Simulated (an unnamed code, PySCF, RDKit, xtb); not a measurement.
# Isomers of ZrH3IO3, a sample narrowed down, part 2 of 2

A sample of isomers of ZrH3IO3 is drawn. Aim: find which of them has the lowest free energy at 298.15 K, then its properties. The sample is small against all isomers, and the most stable one of this formula need not be in it. One structure proposed beforehand is put among the starts (marked given), to see whether the search confirms or beats it.

xtb, the unnamed code and PySCF; isolated molecules.

### Step 11. c108 at CCSD(T)/def2-SVP

Contents of input.yaml:

```yaml
crystal:
  periodic: [false, false, false]
  atoms:
    - {symbol: I, position_ang: [-0.914435, 2.675277, -1.337655]}
    - {symbol: O, position_ang: [1.336538, -0.155332, 0.454435]}
    - {symbol: O, position_ang: [1.445454, -0.078610, -0.985992]}
    - {symbol: O, position_ang: [-1.437899, 0.372098, 1.694848]}
    - {symbol: Zr, position_ang: [-0.562818, 0.303782, 0.021794]}
    - {symbol: H, position_ang: [1.998409, 0.706928, -1.135766]}
    - {symbol: H, position_ang: [-1.807549, 0.455006, 2.575109]}
    - {symbol: H, position_ang: [-1.385472, -1.125409, -0.809192]}
basis:
  gaussian: {orbitals: def2-SVP}
correlation: {method: ccsd_t, frozen_orbitals: {Zr: 0, O: 1, H: 0, I: 4}}
```

Launch:

```console
$ dft run input.yaml --threads 2 --pin off --max-ram 4350MiB --events-out events.jsonl --progress --plain --runs-dir runs
```

The program printed (excerpt; [...] marks lines left out):

```text
Warning: RAYON_NUM_THREADS=2 ignored (pool sized by the plan → 2); use --threads N
Functional definition: HF
  name "HF"
[...]
1209 factors; integrals over basis functions are off by at most 1.3e-3 eV
[...]
mean field -15494.52562588 eV, -569.4133141845 hartree, gradient 2.1e-6 eV, S^2 0.000000; 0 other end points of the search recorded, 0 dependent functions left out
7 core orbitals not correlated: weight in the atoms' cores, before any rotation towards them, 1.000 or more for the frozen orbitals, at most 0.000 for the correlated occupied ones
reference -15494.52562588 eV, -569.4133141845 hartree; 25, 25 occupied and 82, 82 virtual orbitals, 1209 factors
second order -25.43955143 eV of doubles, -0.00000000 eV of singles
cycle   1  -25.03791278 eV  change    4.0e-1 eV  update   1.7e-1
[...]
cycle  10  -25.98958064 eV  change   -1.1e-5 eV  update   4.6e-5
perturbative correction -0.83608525 eV, -0.0307255660 hartree
Total energy: -15521.35129177 eV, -570.3991392228 hartree
```

It took 59 s on 2 threads of Intel Xeon at 2.50GHz (Skylake/Cascade Lake), shared host; peak memory 0.79 GiB.

### Step 12. Free energies and the winner

Energies in kcal/mol from c140; G adds the thermal terms to the CCSD(T)/def2-SVP + MP2/def2-TZVPP - MP2/def2-SVP energy. The columns left of the relaxed level are at the tight-binding geometries.

```csv
label,SMILES,spin,GFN2-xTB,HF/STO-3G,r2SCAN-D4/def2-SVP,PBE0-D3(BJ)/def2-SVP,HF/def2-SVP,MP2/def2-SVP,CCSD(T)/def2-SVP + MP2/def2-TZVPP - MP2/def2-SVP,G,share at equilibrium,T1
c140,[OH][Zr]([OH])([OH])[I] ‡,singlet,0.0,0.0,0.0,0.0,0.0,0.0,0.0,0.0,100.0 %,0.016
c108,[OH][ZrH]1([I])[O][OH]1 ‡,singlet,47.2,83.5,122.1,118.3,129.1,127.3,117.4,115.8,< 0.1 %,0.018
```

‡ marks the bonded skeleton alone, with all bonds drawn single: no Lewis structure was assigned that passes a check against the bond lengths.

Lowest found: c140, `[OH][Zr]([OH])([OH])[I]` ‡, a singlet of point group C3v. Bond lengths: I1–Zr5 2.768 Å, O2–Zr5 1.906 Å, O3–Zr5 1.906 Å, O4–Zr5 1.906 Å, O2–H6 0.956 Å, O3–H7 0.956 Å, O4–H8 0.956 Å. Angles: I1–Zr5–O2 108.8°, I1–Zr5–O3 108.8°, I1–Zr5–O4 108.8°, O2–Zr5–O3 110.1°, O2–Zr5–O4 110.1°, O3–Zr5–O4 110.1°, Zr5–O2–H6 175.3°, Zr5–O3–H7 175.3°, Zr5–O4–H8 175.3°.

```xyz
8

I     0.3078    0.6552   -2.8746
O    -0.9650    1.4380    0.6556
O     1.6543   -0.2651    0.5946
O    -1.0883   -1.5917   -0.0999
Zr   -0.0530    0.0047   -0.2083
H    -1.4191    2.1149    1.1552
H     2.4732   -0.4161    1.0644
H    -1.6023   -2.3868    0.0327
```

‡ marks the bonded skeleton alone, with all bonds drawn single: no Lewis structure was assigned that passes a check against the bond lengths.

### Step 13. Density, orbitals and dipole (PBE0/def2-TZVPD)

Contents of input.yaml:

```yaml
basis:
  gaussian:
    orbitals: def2-TZVPD
crystal:
  periodic: [false, false, false]
  atoms:
    - {symbol: I, position_ang: [0.307835, 0.655153, -2.874646]}
    - {symbol: O, position_ang: [-0.965017, 1.437956, 0.655582]}
    - {symbol: O, position_ang: [1.654347, -0.265080, 0.594550]}
    - {symbol: O, position_ang: [-1.088277, -1.591675, -0.099900]}
    - {symbol: Zr, position_ang: [-0.052953, 0.004736, -0.208270]}
    - {symbol: H, position_ang: [-1.419128, 2.114855, 1.155161]}
    - {symbol: H, position_ang: [2.473164, -0.416125, 1.064351]}
    - {symbol: H, position_ang: [-1.602310, -2.386779, 0.032665]}
hamiltonian:
  xc: pbe0
output: {forces: true, orbitals: {seedname: orbitals}}
```

Launch:

```console
$ dft run input.yaml --threads 2 --pin off --max-ram 4350MiB --events-out events.jsonl --progress --plain --runs-dir runs
```

The program printed (excerpt; [...] marks lines left out):

```text
Warning: RAYON_NUM_THREADS=2 ignored (pool sized by the plan → 2); use --threads N
[... 2 set-up lines as earlier in the session ...]
[...]
1563 factors; their error is unknown
[...]
mean field -15575.30843000 eV, -572.3820274791 hartree, gradient 1.7e-5 eV, S^2 0.000000; 0 other end points of the search recorded, 0 dependent functions left out
[...]
reference -15575.30848158 eV, -572.3820293746 hartree; 32, 32 occupied and 214, 214 virtual orbitals, 1563 factors
Total energy: -15575.30848158 eV, -572.3820293746 hartree
Atom 0 at     0.307835     0.655153    -2.874646 Å, force    -0.001698    -0.003074     0.012109 eV/Å
Atom 1 at    -0.965017     1.437956     0.655582 Å, force    -0.100680     0.155127     0.101303 eV/Å
Atom 2 at     1.654347    -0.265080     0.594550 Å, force     0.185950    -0.031170     0.094600 eV/Å
Atom 3 at    -1.088277    -1.591675    -0.099900 Å, force    -0.114430    -0.176567     0.018463 eV/Å
Atom 4 at    -0.052953     0.004736    -0.208270 Å, force     0.005463     0.009861    -0.039691 eV/Å
Atom 5 at    -1.419128     2.114855     1.155161 Å, force     0.088315    -0.136140    -0.088353 eV/Å
Atom 6 at     2.473164    -0.416125     1.064351 Å, force    -0.163086     0.027356    -0.082479 eV/Å
Atom 7 at    -1.602310    -2.386779     0.032665 Å, force     0.100166     0.154607    -0.015952 eV/Å
Dipole moment:    -0.108396    -0.195397     0.800378 e Å
```

Wall time 24 s (2 threads of Intel Xeon at 2.50GHz (Skylake/Cascade Lake), shared host); peak memory 0.78 GiB.

### Step 14. Frequencies after a tight-binding relaxation (GFN2-xTB)

Contents of start.xyz:

```xyz
8
c140
I      0.307835     0.655153    -2.874646
O     -0.965017     1.437956     0.655582
O      1.654347    -0.265080     0.594550
O     -1.088277    -1.591675    -0.099900
Zr    -0.052953     0.004736    -0.208270
H     -1.419128     2.114855     1.155161
H      2.473164    -0.416125     1.064351
H     -1.602310    -2.386779     0.032665
```

Launch:

```console
$ xtb start.xyz --gfn 2 --ohess tight
```

The program printed (excerpt; [...] marks lines left out):

```text
* xtb version 6.7.1
[...]
          :  # basis functions                  35          :
[...]
          :  # electrons                        32          :
[...]
          :  Hamiltonian                  GFN2-xTB          :
[...]
          :  net charge                          0          :
          :  unpaired electrons                  0          :
[...]
   *** convergence criteria satisfied after 13 iterations ***
[...]
   *** GEOMETRY OPTIMIZATION CONVERGED AFTER 22 ITERATIONS ***
[...]
   *** convergence criteria satisfied after 3 iterations ***
[...]
         ::                     SUMMARY                     ::
         :::::::::::::::::::::::::::::::::::::::::::::::::::::
         :: total energy             -19.340677973579 Eh    ::
         :: gradient norm              0.000118725800 Eh/a0 ::
         :: HOMO-LUMO gap              4.308495865902 eV    ::
         ::.................................................::
         :: SCC energy               -19.441085284341 Eh    ::
         :: -> isotropic ES            0.141430151792 Eh    ::
         :: -> anisotropic ES         -0.018081244904 Eh    ::
         :: -> anisotropic XC         -0.021702065844 Eh    ::
         :: -> dispersion             -0.004412234204 Eh    ::
         :: repulsion energy           0.100407310762 Eh    ::
         :: add. restraining           0.000000000000 Eh    ::
         :: total charge              -0.000000000000 e     ::
         :::::::::::::::::::::::::::::::::::::::::::::::::::::
[...]
        16        2.0000           -0.4267118             -11.6114 (HOMO)
        17                         -0.2683774              -7.3029 (LUMO)
[...]
     #   Z          covCN         q      C6AA      α(0)
     1  53 I        0.793    -0.209   387.160    33.968
     2   8 O        1.507    -0.658    26.724     6.972
     3   8 O        1.507    -0.658    26.724     6.972
     4   8 O        1.507    -0.658    26.723     6.972
     5  40 Zr       3.026     1.262    98.164    23.841
     6   1 H        0.848     0.307     0.694     1.305
     7   1 H        0.848     0.307     0.694     1.305
     8   1 H        0.848     0.307     0.694     1.305
[...]
          | TOTAL ENERGY              -19.340677973579 Eh   |
          | TOTAL ENTHALPY            -19.295400071218 Eh   |
          | TOTAL FREE ENERGY         -19.343292590627 Eh   |
          | GRADIENT NORM               0.000118764016 Eh/α |
[...]
```

### Step 15. Electronic excitations (TD-CAM-B3LYP/def2-SVPD)

An in-house driver calls PySCF's response routines at TD-CAM-B3LYP/def2-SVPD; it has no typed input.

The program printed:

```text
coarse grid: 39192 points
cycle   1  E = -570.5157931630  dE = -3.641e+01  |g| = 3.044e+00  |ddm| = 1.187e+01
cycle   2  E = -565.3199139226  dE =  5.196e+00  |g| = 3.044e+00  |ddm| = 1.771e+02
cycle   3  E = -571.1501996132  dE = -5.830e+00  |g| = 1.915e+00  |ddm| = 1.774e+02
cycle   4  E = -572.0200513954  dE = -8.699e-01  |g| = 7.898e-01  |ddm| = 2.903e+00
cycle   5  E = -572.2113606100  dE = -1.913e-01  |g| = 3.421e-01  |ddm| = 1.952e+00
cycle   6  E = -572.2463377101  dE = -3.498e-02  |g| = 7.355e-02  |ddm| = 8.065e-01
cycle   7  E = -572.2478774950  dE = -1.540e-03  |g| = 2.310e-02  |ddm| = 1.825e-01
cycle   8  E = -572.2480278702  dE = -1.504e-04  |g| = 8.912e-03  |ddm| = 6.106e-02
cycle   9  E = -572.2480542584  dE = -2.639e-05  |g| = 1.905e-03  |ddm| = 2.310e-02
cycle  10  E = -572.2480559095  dE = -1.651e-06  |g| = 5.286e-04  |ddm| = 7.396e-03
final grid: 78192 points
cycle  11  E = -572.2481219625  dE = -1.524e-07  |g| = 4.556e-04  |ddm| = 3.539e-03
cycle  12  E = -572.2481219697  dE = -7.182e-09  |g| = 4.725e-04  |ddm| = 1.528e-03
cycle  13  E = -572.2481220361  dE = -6.635e-08  |g| = 3.850e-05  |ddm| = 7.892e-04
cycle  14  E = -572.2481220366  dE = -5.518e-10  |g| = 2.641e-05  |ddm| = 7.900e-05
converged SCF energy = -572.2481220366

Static polarisability (au): isotropic 88.764, principal 80.689 80.695 104.908

Singlet excitations
state   eV       nm        f      main configurations
  1   5.4768    226.4   0.00000   H->L+1 0.28, H-1->L+2 0.28, H-1->L+1 0.21
  2   5.5474    223.5   0.00029   H-1->L+2 0.26, H->L+1 0.26, H-1->L+1 0.23
  3   5.5475    223.5   0.00029   H->L+2 0.26, H-1->L+1 0.26, H-1->L+2 0.23
  4   5.9122    209.7   0.00416   H->L+3 0.80, H->L 0.15
  5   5.9123    209.7   0.00416   H-1->L+3 0.80, H-1->L 0.15
  6   5.9979    206.7   0.10529   H-1->L+1 0.23, H->L+2 0.23, H-1->L+2 0.18
  7   6.2742    197.6   0.05409   H->L 0.56, H->L+6 0.15, H->L+3 0.12
  8   6.2742    197.6   0.05408   H-1->L 0.56, H-1->L+6 0.15, H-1->L+3 0.12

Triplet excitations (Tamm-Dancoff, eV): 5.2056 5.3315 5.3315
```

The roots found:

```csv
excited state,energy (eV),strength
1,5.477,0.0000
2,5.547,0.0003
3,5.548,0.0003
4,5.912,0.0042
5,5.912,0.0042
6,5.998,0.1053
7,6.274,0.0541
8,6.274,0.0541
```

### Step 16. The cation at the same geometry (PBE0/def2-TZVPD)

Edit input.yaml of step 13 so:

```diff
@@ -1,4 +1 @@
-basis:
-  gaussian:
-    orbitals: def2-TZVPD
 crystal:
@@ -14,4 +11,6 @@
     - {symbol: H, position_ang: [-1.602310, -2.386779, 0.032665]}
-hamiltonian:
-  xc: pbe0
-output: {forces: true, orbitals: {seedname: orbitals}}
+basis:
+  gaussian: {orbitals: def2-TZVPD}
+total_charge: 1
+magnetization: {spin_polarized: true, initial_magnetization: 1}
+hamiltonian: {xc: {name: PBE0}}
```

Launch:

```console
$ dft run input.yaml --threads 2 --pin off --max-ram 4350MiB --events-out events.jsonl --progress --plain --runs-dir runs
```

The program printed:

```text
Warning: RAYON_NUM_THREADS=2 ignored (pool sized by the plan → 2); use --threads N
[... 2 set-up lines as earlier in the session ...]
  parameter a = 0.25
  parameter kappa = 0.804
  parameter beta = 0.06672455060314922
  exchange = (1 - a)*pbe_x(kappa = kappa, mu = beta*pi^2/3) + a*exact_x
  correlation = pbe_c(beta = beta)
1563 factors; their error is unknown
mean field evaluation 1: about -15535.2076 eV, gradient 9.5e1 eV
mean field evaluation 2: about -15273.1964 eV, gradient 2.3e2 eV
mean field evaluation 4: about -15564.3626 eV, gradient 1.7e1 eV
mean field evaluation 8: about -15565.7091 eV, gradient 1.8e-1 eV
mean field evaluation 16: about -15565.9830 eV, gradient 2.9e-3 eV
mean field evaluation 32: about -15565.9830 eV, gradient 4.0e-5 eV
```

It took 5.8 min on 2 threads of Intel Xeon at 2.50GHz (Skylake/Cascade Lake), shared host.

Time ran out before the run finished.

### Step 17. The anion at the same geometry (PBE0/def2-TZVPD)

Contents of input.yaml:

```yaml
crystal:
  periodic: [false, false, false]
  atoms:
    - symbol: I
      position_ang: [0.307835, 0.655153, -2.874646]
    - symbol: O
      position_ang: [-0.965017, 1.437956, 0.655582]
    - symbol: O
      position_ang: [1.654347, -0.265080, 0.594550]
    - symbol: O
      position_ang: [-1.088277, -1.591675, -0.099900]
    - symbol: Zr
      position_ang: [-0.052953, 0.004736, -0.208270]
    - symbol: H
      position_ang: [-1.419128, 2.114855, 1.155161]
    - symbol: H
      position_ang: [2.473164, -0.416125, 1.064351]
    - symbol: H
      position_ang: [-1.602310, -2.386779, 0.032665]
basis:
  gaussian:
    orbitals: def2-TZVPD
total_charge: -1
magnetization:
  spin_polarized: true
  initial_magnetization: 1
hamiltonian:
  xc: {name: PBE0}
scf:
  lower_state_search: off
```

Launch:

```console
$ dft run input.yaml --threads 2 --pin off --max-ram 4350MiB --events-out events.jsonl --progress --plain --runs-dir runs
```

The program printed (excerpt; [...] marks lines left out):

```text
Warning: RAYON_NUM_THREADS=2 ignored (pool sized by the plan → 2); use --threads N
[... 2 set-up lines as earlier in the session ...]
[...]
1563 factors; their error is unknown
[...]
mean field -15574.91946400 eV, -572.3677332425 hartree, gradient 1.6e-6 eV, S^2 0.750197; 0 other end points of the search recorded, 0 dependent functions left out
reference -15574.91950119 eV, -572.3677346091 hartree; 33, 32 occupied and 213, 214 virtual orbitals, 1563 factors
Total energy: -15574.91950119 eV, -572.3677346091 hartree
Checks for a lower state left out: stability, starts, cluster_reference, orbital_swaps, neighbouring_geometries, increment
```

Wall time 42 s (2 threads of Intel Xeon at 2.50GHz (Skylake/Cascade Lake), shared host); peak memory 0.86 GiB.

Parent less the species with the added electron: -0.39 eV. The extra electron isn't bound at this geometry, so the number measures the basis, not the molecule.

### Step 18. The triplet at the same geometry (PBE0/def2-TZVPD)

Contents of input.yaml:

```yaml
crystal:
  periodic: [false, false, false]
  atoms:
    - {symbol: I, position_ang: [0.307835, 0.655153, -2.874646]}
    - {symbol: O, position_ang: [-0.965017, 1.437956, 0.655582]}
    - {symbol: O, position_ang: [1.654347, -0.265080, 0.594550]}
    - {symbol: O, position_ang: [-1.088277, -1.591675, -0.099900]}
    - {symbol: Zr, position_ang: [-0.052953, 0.004736, -0.208270]}
    - {symbol: H, position_ang: [-1.419128, 2.114855, 1.155161]}
    - {symbol: H, position_ang: [2.473164, -0.416125, 1.064351]}
    - {symbol: H, position_ang: [-1.602310, -2.386779, 0.032665]}
basis:
  gaussian: {orbitals: def2-TZVPD}
magnetization: {spin_polarized: true, initial_magnetization: 2}
hamiltonian: {xc: {name: PBE0}}
```

Launch:

```console
$ dft run input.yaml --threads 2 --pin off --max-ram 4350MiB --events-out events.jsonl --progress --plain --runs-dir runs
```

The program printed:

```text
Warning: RAYON_NUM_THREADS=2 ignored (pool sized by the plan → 2); use --threads N
[... 7 set-up lines as earlier in the session ...]
1563 factors; their error is unknown
mean field evaluation 1: about -15550.0808 eV, gradient 7.4e1 eV
mean field evaluation 2: about -15349.4254 eV, gradient 1.9e2 eV
mean field evaluation 4: about -15560.7764 eV, gradient 3.8e1 eV
mean field evaluation 8: about -15569.5128 eV, gradient 1.8e0 eV
mean field evaluation 16: about -15569.6765 eV, gradient 9.8e-1 eV
mean field evaluation 32: about -15569.9827 eV, gradient 3.2e-5 eV
```

Run time: 5.8 min. Hardware: 2 threads of Intel Xeon at 2.50GHz (Skylake/Cascade Lake), shared host.

The run was cut off at its time limit.

### Step 19. Results

The summary covers parts 1 to 2.

| quantity | value |
| --- | --- |
| lowest structure found | [OH][Zr]([OH])([OH])[I] ‡, singlet, C3v |
| next finalist | [OH][ZrH]1([I])[O][OH]1 ‡, singlet, 115.8 kcal/mol higher in G |
| share at equilibrium, among the finalists | 100.0 % |
| funnel | 18 starts, 6 minima at GFN2-xTB, 6 screening runs, 3 relaxed, 2 ranked |
| harmonic wavenumbers, lowest and highest (PBE0-D3(BJ)/def2-SVP) | 105 and 4030 cm⁻¹ |
| rotational constants, same geometry | 0.09473, 0.02391, 0.02391 cm⁻¹ |
| dipole moment (PBE0/def2-TZVPD) | 3.99 D |
| HOMO energy (PBE0/def2-TZVPD) | -7.24 eV |
| LUMO energy (PBE0/def2-TZVPD) | -0.62 eV |
| HOMO–LUMO gap (PBE0/def2-TZVPD) | 6.61 eV |
| lowest excitation (TD-CAM-B3LYP/def2-SVPD) | 5.48 eV (f = 0.000) |
| lowest triplet excitation, same level, Tamm-Dancoff | 5.21 eV |
| vertical electron affinity | -0.39 eV (unbound: the value depends on the basis) |

The lowest structure found is `[OH][Zr]([OH])([OH])[I]` ‡. Among the finalists first place is clear (115.8 kcal/mol); structures outside the list aren't covered. GFN2-xTB, HF/STO-3G, r2SCAN-D4/def2-SVP, PBE0-D3(BJ)/def2-SVP, HF/def2-SVP and MP2/def2-SVP already put its bonding pattern lowest among the structures in one piece. Spin-orbit coupling, which matters for elements this heavy, is left out. Lowest found is not proven lowest: the search is finite, and each finalist counts with one conformer. Only 1 drawn pattern was tried, so whole families of isomers are missing, and the result ranks this sample alone.

‡ marks the bonded skeleton alone, with all bonds drawn single: no Lewis structure was assigned that passes a check against the bond lengths.
